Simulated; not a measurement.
# BaGe3Pt: the cost of one run

Program: an electronic-structure code. Level of theory: DFT r²SCAN, with the methods named in each step. These are calculated values, not measurements.

## Step 1: The starting structure

The structure is tetragonal, space group I4mm (No. 107). Conventional cell: a = 4.564 Å, b = 4.564 Å, c = 10.234 Å, α = 90.00°, β = 90.00°, γ = 90.00°. Around Ba (site symmetry 4mm) lie 12 Ge at 3.38 to 3.46 Å and 5 Pt at 3.56 to 3.60 Å. Ge (site symmetry 4mm) has 1 Pt at 2.53 Å and 4 Ge at 2.73 Å as nearest neighbours. Around Ge (site symmetry 2mm) lie 2 Pt at 2.53 Å and 2 Ge at 2.73 Å. Pt (site symmetry 4mm) is surrounded by 5 Ge at 2.53 Å.

Structure file:

```xyz
5
Lattice="-2.2818 2.2818 5.1170 2.2818 -2.2818 5.1170 2.2818 2.2818 -5.1170" Properties=species:S:1:pos:R:3 pbc="T T T"
Ba    0.0000    0.0000    0.0000
Ge    0.0000    0.0000    4.0977
Ge    0.0000    2.2818    2.5964
Ge    2.2818    0.0000    2.5964
Pt    0.0000    0.0000    6.6307
```

Atoms are numbered in the order of the input: Ba1, Ge2, Ge3, Ge4, Pt5.

## Step 2: Product relaxed, PAW

input.yaml

```yaml
crystal:
  lattice:
    - [-2.2818, 2.2818, 5.11705]
    - [2.2818, -2.2818, 5.11705]
    - [2.2818, 2.2818, -5.11705]
  atoms:
    - { symbol: Ba, position: [0.0, 0.0, 0.0] }
    - { symbol: Ge, position: [0.4004, 0.4004, 0.0] }
    - { symbol: Ge, position: [0.7537, 0.2537, 0.5] }
    - { symbol: Ge, position: [0.2537, 0.7537, 0.5] }
    - { symbol: Pt, position: [0.6479, 0.6479, 0.0] }
kpoints:
  mp_grid: { grid: [10, 10, 10] }
scf:
  occupations: { method: fermi_dirac, width: 0.05 }
hamiltonian:
  xc: r2scan
  pseudopotentials: { kind: paw }
output:
  forces: true
  stress: true
  eigenvalues: true
relax:
  f_tol: 0.005
  max_steps: 50
  cell: {}
```

On the command line:

```bash
dft run input.yaml --threads 2 --pin off --max-ram 5120MiB --backend cpu --events-out ev --progress --plain --runs-dir out
```

What time and memory should one allow on 2 threads of Arm Neoverse V2, shared host?

About 4 min, with a peak of 0.97 GiB.
